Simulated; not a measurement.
Consider vertical energies of changing the electron count of C₂H₆BFSi, SMILES CB1[SiH2]C1F (unnamed code's Python interface).

`ip_c2h6bfsi.py`:
```python
'''Vertical ionisation energy of C2H6BFSi.'''

import dft as az
from ase import Atoms


def single_point(molecule, charge=0, unpaired=0):
    calc = (
        molecule.calculation()
        .basis(gaussian='STO-3G')
        .functional('PBE')
    )
    if charge:
        calc = calc.charge(charge)
    if unpaired:
        calc = calc.spin('collinear', total=unpaired)
    report = calc.run().report
    if report['published_state_doubts']:
        print('  doubts:', report['published_state_doubts'])
    return report['free_energy_ev']

atoms = Atoms(['C', 'B', 'Si', 'C', 'F', 'H', 'H', 'H', 'H', 'H', 'H'], positions=[
    (-1.4707, 0.7945, -0.5972),
    (-0.2371, 0.1254, -0.0193),
    (1.2801, -1.1991, -0.1813),
    (0.8991, -0.0722, 1.124),
    (1.6765, 0.9908, 1.2455),
    (-2.3872, 0.657, 0.0515),
    (-1.3142, 1.9347, -0.6655),
    (-1.6891, 0.4582, -1.6297),
    (2.1846, -0.6828, -1.2015),
    (0.7034, -2.5355, -0.1907),
    (0.42, -0.5281, 2.0846),
])
c2h6bfsi = az.Crystal.molecule_from_ase(atoms)

# total-energy differences at one geometry
parent = single_point(c2h6bfsi, 0, 0)
cation = single_point(c2h6bfsi, 1, 1)
print(f'E(N)   = {parent:.5f} eV')
print(f'E(N-1) = {cation:.5f} eV  (1 unpaired)')
print(f'vertical ionisation energy {cation - parent:.3f} eV')
```

What does it cost to change the electron count at this fixed geometry?

At this unrelaxed geometry removing an electron costs 5.05 eV.

The output:

Output of `python ip_c2h6bfsi.py`:
```text
E(N)   = -13262.85531 eV
E(N-1) = -13257.80941 eV  (1 unpaired)
vertical ionisation energy 5.046 eV
```

Reading the output:
- The settings weren't tested for convergence.
- The geometry is a force-field or estimated start, not a minimum of this method, and the basis set is short of its limit. All parts are taken at fixed geometry, without zero-point energy. At an unrelaxed start these energies can be a whole eV from those at the minimum, and a small affinity can change sign.
- Hardware and time: 4.4 s on 1 thread of Arm Neoverse V1, with other jobs on the host, peak memory 0.19 GiB.
